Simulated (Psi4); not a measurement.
# B2PLYP/def2-TZVP (density fitting, core potential, density fitting for correlation, sweep point 4) run of CsI (SMILES [I][Cs])

Aim: the vertical electron affinity of CsI at B2PLYP/def2-TZVP (density fitting, core potential, density fitting for correlation, sweep point 4), from 2 runs. 

Program for the calculation: Psi4 1.11.

4 further runs of the same task are left out: 4 set aside as unsound or not needed.

## Step 1: The system as given

CsI has 2 atoms, charge 0, and is taken as a singlet. SMILES: `[I][Cs]`. The bond length is the measured one.

Bond lengths: I1–Cs2 3.315 Å.

## Step 2: A single-point energy at B2PLYP/def2-TZVP (density fitting, core potential, density fitting for correlation, sweep point 4)

calc.dat reads:

```
memory 1600 MB

molecule system {
  0 1
  I      0.00000000     0.00000000     0.00000000
  Cs     0.00000000     0.00000000     6.26480493
  units bohr
  symmetry c1
}

set basis def2-TZVP
set puream true
set scf_type df
set num_frozen_docc 4
set dft_radial_points 50
set dft_spherical_points 194

e_tot, wfn = energy('b2plyp', return_wfn=True)
```

On the command line:

```
$ psi4 -i calc.dat -o calc.out -n 1
```

calc.out:

```text
[...]
    !!!  WARNING: ECP capability is in beta. Please check occupations closely.  !!!
[...]
  Running in c1 symmetry.
[...]
  Nuclear repulsion =   35.914925127604889
[...]
  Multiplicity = 1
[...]
  Nalpha       = 17
  Nbeta        = 17
[...]
    Number of basis functions: 79
[...]
   @DF-RKS iter   1:  -317.22734240333398   -2.89224e+00   1.00495e-02 ADIIS/DIIS
[...]
   @DF-RKS iter   9:  -317.51486944718755   -1.72702e-08   1.55317e-07 DIIS
[...]
    Orbital Energies [Eh]
    ---------------------
    Doubly Occupied:
       1A     -7.101438     2A     -5.048252     3A     -5.047941
       4A     -5.047941     5A     -1.950347     6A     -1.950031
       7A     -1.950031     8A     -1.949747     9A     -1.949559
      10A     -1.178267    11A     -0.668295    12A     -0.609529
      13A     -0.609529    14A     -0.596974    15A     -0.233404
      16A     -0.226885    17A     -0.226885
[...]
  @DF-RKS Final Energy:  -317.51486944718755
   => Energetics <=
    Nuclear Repulsion Energy =             35.9149251276048886
    One-Electron Energy =                -625.5389227453397325
    Two-Electron Energy =                 284.3631443968810686
    DFT Exchange-Correlation Energy =     -12.2540162263337429
    Empirical Dispersion Energy =           0.0000000000000000
    VV10 Nonlocal Energy =                  0.0000000000000000
    Total Energy =                       -317.5148694471875501
[...]
 Multipole Moments:
 ------------------------------------------------------------------------------------
     Multipole            Electronic (a.u.)      Nuclear  (a.u.)        Total (a.u.)
 ------------------------------------------------------------------------------------
 L = 1.  Multiply by 2.5417464519 to convert [e a0] to [Debye]
 Dipole X            :          0.0000000            0.0000000            0.0000000
 Dipole Y            :         -0.0000000            0.0000000           -0.0000000
 Dipole Z            :         57.2319548          -52.5783704            4.6535844
 Magnitude           :                                                    4.6535844
[...]
```

Run time: 2.6 s. Hardware: 1 thread of Intel Xeon Platinum 8488C (Sapphire Rapids), shared host; peak memory 0.25 GiB.

## Step 3: The doublet anion at the same level

calc.in reads:

```
memory 1600 MB

molecule {
  -1 2
  I      0.00000000     0.00000000     0.00000000
  Cs     0.00000000     0.00000000     6.26480493
  units au
  symmetry c1
}

set {
  basis def2-TZVP
  reference uks
  puream true
  scf_type df
  num_frozen_docc 4
  dft_radial_points 50
  dft_spherical_points 194
  maxiter 150
}

energy('b2plyp')
```

On the command line:

```
$ psi4 -i calc.in -o calc.out -n 1
```

calc.out:

```text
[...]
    !!!  WARNING: ECP capability is in beta. Please check occupations closely.  !!!
[...]
  Running in c1 symmetry.
[...]
  Nuclear repulsion =   35.914925127604889
[...]
  Multiplicity = 2
[...]
  Nalpha       = 18
  Nbeta        = 17
[...]
    Number of basis functions: 79
[...]
   @DF-UKS iter   1:  -317.20181795086711   -2.86672e+00   1.02549e-02 ADIIS/DIIS
[...]
   @DF-UKS iter  10:  -317.53082312423550   -6.70923e-08   7.08726e-07 DIIS
[...]
   @S^2 Observed:                7.500878601E-01
[...]
    Orbital Energies [Eh]
    ---------------------
    Alpha Occupied:
       1A     -7.002379     2A     -4.949010     3A     -4.949010
       4A     -4.948975     5A     -1.851096     6A     -1.850962
       7A     -1.850898     8A     -1.850898     9A     -1.850774
      10A     -1.040288    11A     -0.567272    12A     -0.471323
      13A     -0.471323    14A     -0.463023    15A     -0.133958
      16A     -0.129742    17A     -0.129742    18A      0.006301
    Alpha Virtual:
      19A      0.086937    20A      0.086937    21A      0.097423
      22A      0.109520    23A      0.109522    24A      0.126314
      25A      0.127339    26A      0.127339    27A      0.141923
[...]
  @DF-UKS Final Energy:  -317.53082312423550
   => Energetics <=
    Nuclear Repulsion Energy =             35.9149251276048886
    One-Electron Energy =                -629.2249978794943672
    Two-Electron Energy =                 288.0725241075775784
    DFT Exchange-Correlation Energy =     -12.2932744799235731
    Empirical Dispersion Energy =           0.0000000000000000
    VV10 Nonlocal Energy =                  0.0000000000000000
    Total Energy =                       -317.5308231242354964
[...]
 Multipole Moments:
 ------------------------------------------------------------------------------------
     Multipole            Electronic (a.u.)      Nuclear  (a.u.)        Total (a.u.)
 ------------------------------------------------------------------------------------
 L = 1.  Multiply by 2.5417464519 to convert [e a0] to [Debye]
 Dipole X            :          0.0000007            0.0000000            0.0000007
 Dipole Y            :          0.0000002            0.0000000            0.0000002
 Dipole Z            :         51.0679927          -52.5783704           -1.5103777
 Magnitude           :                                                    1.5103777
[...]
```

Run time: 2.9 s. Hardware: 1 thread of Intel Xeon Platinum 8488C (Sapphire Rapids), shared host; peak memory 0.25 GiB.

## Step 4: What came out

Level: B2PLYP/def2-TZVP (density fitting, core potential, density fitting for correlation, sweep point 4), 4 core orbitals frozen.

| quantity | value |
| --- | --- |
| singlet CsI: total energy | -317.70288 Eh |
| singlet CsI: HOMO energy (SCF part's orbitals) | -6.17 eV |
| singlet CsI: LUMO energy (SCF part's orbitals) | -0.91 eV |
| singlet CsI: HOMO–LUMO gap (SCF part's orbitals) | 5.27 eV |
| doublet anion: total energy | -317.72093 Eh |
| doublet anion: HOMO energy (SCF part's orbitals) (highest over α and β) | 0.17 eV |
| doublet anion: LUMO energy (SCF part's orbitals) (lowest over α and β) | 2.12 eV |
| doublet anion: ⟨S²⟩ | 0.750 |
| vertical electron affinity (to the doublet anion) | 0.491 eV |

At fixed nuclei the extra electron is bound by 0.49 eV (47.4 kJ/mol). The basis has no diffuse functions, so the error can be as large as this value. The HOMO (doublet anion) lies at positive energy, 0.17 eV; only total energies tell whether the electron is bound.
